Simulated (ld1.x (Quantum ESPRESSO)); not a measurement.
# Pseudopotential generation for Ce: TM, PBEsol

Task: generate the file, and judge it by its errors in other configurations, its logarithmic derivatives, its ghosts and its cutoff.

Program: ld1.x (Quantum ESPRESSO) 7.5. Reference atom: PBEsol, scalar-relativistic, spherical and spin-unpolarised. All values are calculated.

## (1) The atom and the settings

The settings as typed:

* element: cerium (Ce, Z = 58)
* type: norm-conserving Troullier–Martins (Kleinman–Bylander form)
* frozen core: [Xe]
* valence charge: 4
* reference configuration: 4f1 5d1 6s1.5 6p0 (charge +0.5)
* partial waves: 6s (bound): rc 3.22 bohr; 6p (bound, empty): rc 3.80 bohr; 5d (bound): rc 3.15 bohr; 4f (bound): rc 1.65 bohr
* local potential: all-electron potential smoothed inside 3.45 bohr (lloc = -1)
* core correction: not asked for

An earlier all-electron run gives the scale for the radii.

All-electron outer shells of the reference configuration (PBEsol, scalar-relativistic, ld1.x):

| shell | level (eV) | outermost node (bohr) | outermost maximum (bohr) |
| --- | --- | --- | --- |
| 5s | -43.44 | 0.75 | 1.37 |
| 5p | -26.05 | 0.81 | 1.55 |
| 4f | -8.25 | – | 0.71 |
| 6s | -6.08 | 1.81 | 3.63 |
| 5d | -5.72 | 0.92 | 2.15 |
| 6p | -3.32 | 2.14 | 4.60 |

## (2) The generation run

The input, Ce.in:

```
 &input
   title='Ce', zed=58., rel=1, dft='PBESOL', iswitch=3,
   config='[Xe] 4f1 5d1 6s1.5 6p0',
   nld=4, rlderiv=4.10, eminld=-3.0, emaxld=5.0, deld=0.02
 /
 &inputp
   pseudotype=2, tm=.true., lloc=-1, rcloc=3.45,
   nlcc=.false.,
   file_pseudopw='Ce.UPF', file_wfcaegen='ae.wfc', file_wfcncgen='nc.wfc', file_beta='beta', file_chi='chi'
 /
4
6S  1  0   1.50   0.00  3.22  3.22  0.0
6P  2  1   0.00   0.00  3.80  3.80  0.0
5D  3  2   1.00   0.00  3.15  3.15  0.0
4F  4  3   1.00   0.00  1.65  1.65  0.0
 &test
   configts(1)='4f1 5d1 6s1.5 6p0'
 /
```

The run is started by

```sh
$ ld1.x < Ce.in > Ce.out
```

What the program wrote to Ce.out (without the banner and most projector matrices):

```text
     Program LD1 v.7.5
     --------------------------- All-electron run ----------------------------

     Ce
     scalar relativistic calculation

     atomic number is 58.00
     dft =PBESOL   lsd =0 sic =0 latt =0  beta=0.20 tr2=1.0E-14
     Exchange-correlation= PBESOL
                           (   1   4  10   8   0   0   0)
     mesh =1255 r(mesh) = 100.94310 a.u. xmin = -7.00 dx = 0.01250
     1 Ry =  13.60569312 eV, c = 137.03599908

     n l     nl                  e(Ry)          e(Ha)          e(eV)
     1 0     1S 1( 2.00)     -2958.7414     -1479.3707    -40255.7277
     2 0     2S 1( 2.00)      -473.9354      -236.9677     -6448.2193
     2 1     2P 1( 6.00)      -424.5321      -212.2660     -5776.0530
     3 0     3S 1( 2.00)      -102.2024       -51.1012     -1390.5345
     3 1     3P 1( 6.00)       -86.4928       -43.2464     -1176.7945
     4 0     4S 1( 2.00)       -20.8318       -10.4159      -283.4308
     4 1     4P 1( 6.00)       -15.7027        -7.8514      -213.6467
     3 2     3D 1(10.00)       -64.1658       -32.0829      -873.0199
     5 0     5S 1( 2.00)        -3.1929        -1.5965       -43.4420
     5 1     5P 1( 6.00)        -1.9146        -0.9573       -26.0497
     4 2     4D 1(10.00)        -8.3224        -4.1612      -113.2317
     4 3     4F 1( 1.00)        -0.6064        -0.3032        -8.2506
     5 2     5D 1( 1.00)        -0.4207        -0.2103        -5.7239
     6 0     6S 1( 1.50)        -0.4472        -0.2236        -6.0844
     6 1     6P 1( 0.00)        -0.2441        -0.1221        -3.3212

     final scf error:  9.2E-15 reached in  31 iterations

     Etot =  -17714.018638 Ry,   -8857.009319 Ha, -241011.501568 eV

     Ekin =   18774.700081 Ry,    9387.350040 Ha,  255442.807772 eV
     Encl =  -42904.845561 Ry,  -21452.422780 Ha, -583750.162192 eV
     Eh   =    6827.621739 Ry,    3413.810869 Ha,   92894.526139 eV
     Exc  =    -411.494897 Ry,    -205.747448 Ha,   -5598.673287 eV

     normalization and overlap integrals

     s(1S/1S) =  1.000000  <r> =   0.0246  <r2> =    0.0008  r(max) =   0.0158
     s(2S/2S) =  1.000000  <r> =   0.1052  <r2> =    0.0131  r(max) =   0.0887
     s(2P/2P) =  1.000000  <r> =   0.0924  <r2> =    0.0104  r(max) =   0.0717
     s(3S/3S) =  1.000000  <r> =   0.2788  <r2> =    0.0888  r(max) =   0.2534
     s(3P/3P) =  1.000000  <r> =   0.2768  <r2> =    0.0888  r(max) =   0.2502
     s(4S/4S) =  1.000000  <r> =   0.6375  <r2> =    0.4584  r(max) =   0.5928
     s(4P/4P) =  1.000000  <r> =   0.6750  <r2> =    0.5179  r(max) =   0.6154
     s(3D/3D) =  1.000000  <r> =   0.2537  <r2> =    0.0758  r(max) =   0.2049
     s(5S/5S) =  1.000000  <r> =   1.5164  <r2> =    2.5831  r(max) =   1.3697
     s(5P/5P) =  1.000000  <r> =   1.7579  <r2> =    3.5019  r(max) =   1.5520
     s(4D/4D) =  1.000000  <r> =   0.7445  <r2> =    0.6428  r(max) =   0.6551
     s(4F/4F) =  1.000000  <r> =   1.1015  <r2> =    1.6091  r(max) =   0.7061
     s(5D/5D) =  1.000000  <r> =   2.8238  <r2> =    9.4844  r(max) =   2.1480
     s(6S/6S) =  1.000000  <r> =   4.1298  <r2> =   19.1716  r(max) =   3.6312
     s(6P/6P) =  1.000000  <r> =   5.3006  <r2> =   31.7395  r(max) =   4.6046

     ------------------------ End of All-electron run ------------------------

     --------------------- Generating NC pseudopotential ---------------------

      Generating local potential from pseudized AE potential:
      Matching radius rcloc =   3.4500

      Local pseudo, rcloc= 3.454 Estimated cut-off energy=     1.97 Ry

      Wfc   6S  rcut= 3.205  Using Troullier-Martins method

      Wfc   6P  rcut= 3.817  Using Troullier-Martins method

      Wfc   5D  rcut= 3.125  Using Troullier-Martins method

      Wfc   4F  rcut= 1.632  Using Troullier-Martins method

     ------------------- End of pseudopotential generation -------------------

     [... the all-electron block is printed once more ...]


     Computing logarithmic derivative in   4.08911
     Message from routine run_pseudo:
     Warning: convergence not achieved
     Computing logarithmic derivative in   4.08911
     Computing the partial wave expansion
     R is outside the sphere for l=    0 j= 0.00
     R is outside the sphere for l=    1 j= 0.00
     R is outside the sphere for l=    2 j= 0.00
     R is outside the sphere for l=    3 j= 0.00

     ---------------------- Testing the pseudopotential ----------------------

     Ce
     scalar relativistic calculation

     atomic number is 58.00   valence charge is  4.00
     dft =PBESOL   lsd =0 sic =0 latt =0  beta=0.20 tr2=1.0E-14
     mesh =1255 r(mesh) = 100.94310 xmin = -7.00 dx = 0.01250

     n l     nl             e AE (Ry)        e PS (Ry)    De AE-PS (Ry)
     4 3     4F   1( 1.00)       -0.60641       -0.60640       -0.00000
     3 2     5D   1( 1.00)       -0.42070       -0.42070        0.00000
     1 0     6S   1( 1.50)       -0.44719       -0.44719        0.00000
     2 1     6P   1( 0.00)       -0.24410       -0.24410       -0.00000

     eps = 2.0E-11  iter =201

     Etot =  -17714.018638 Ry,   -8857.009319 Ha, -241011.501568 eV
     Etotps =    -5.231155 Ry,      -2.615577 Ha,     -71.173486 eV

     Ekin =      20.085679 Ry,      10.042840 Ha,     273.279586 eV
     Encl =     -11.883549 Ry,      -5.941775 Ha,    -161.683925 eV
     Ehrt =       3.975661 Ry,       1.987831 Ha,      54.091630 eV
     Ecxc =      -1.504077 Ry,      -0.752039 Ha,     -20.464013 eV
     Epseu=     -15.904869 Ry,      -7.952434 Ha,    -216.396764 eV

     ---------------------- End of pseudopotential test ----------------------
```

Run time: 3.5 s. Hardware: 1 thread of Neoverse-V1, shared host. (Generation and the later configuration tests together.)

All-electron and pseudo partial waves u(r) = r·R(r), from the program's wave files:

```
r (bohr)    6p AE   6p PS
   0.190  -0.0891  0.0021
   0.380   0.0678  0.0082
   0.570   0.1280  0.0180
   0.760   0.0210  0.0310
   0.950  -0.1100  0.0467
   1.140  -0.1962  0.0643
   1.330  -0.2263  0.0832
   1.520  -0.2100  0.1031
   1.710  -0.1619  0.1238
   1.900  -0.0952  0.1455
   2.090  -0.0200  0.1687
   2.280   0.0567  0.1942
   2.470   0.1306  0.2225
   2.660   0.1990  0.2543
   2.850   0.2605  0.2894
   3.040   0.3145  0.3268
   3.230   0.3610  0.3648
   3.420   0.4000  0.4007
   3.610   0.4319  0.4319
   3.800   0.4569  0.4569
   3.990   0.4757  0.4757
   4.180   0.4885  0.4885
   4.370   0.4961  0.4961
   4.560   0.4988  0.4988
   4.750   0.4973  0.4973
   4.940   0.4921  0.4921
```

(Continued in part 2 of 2.)
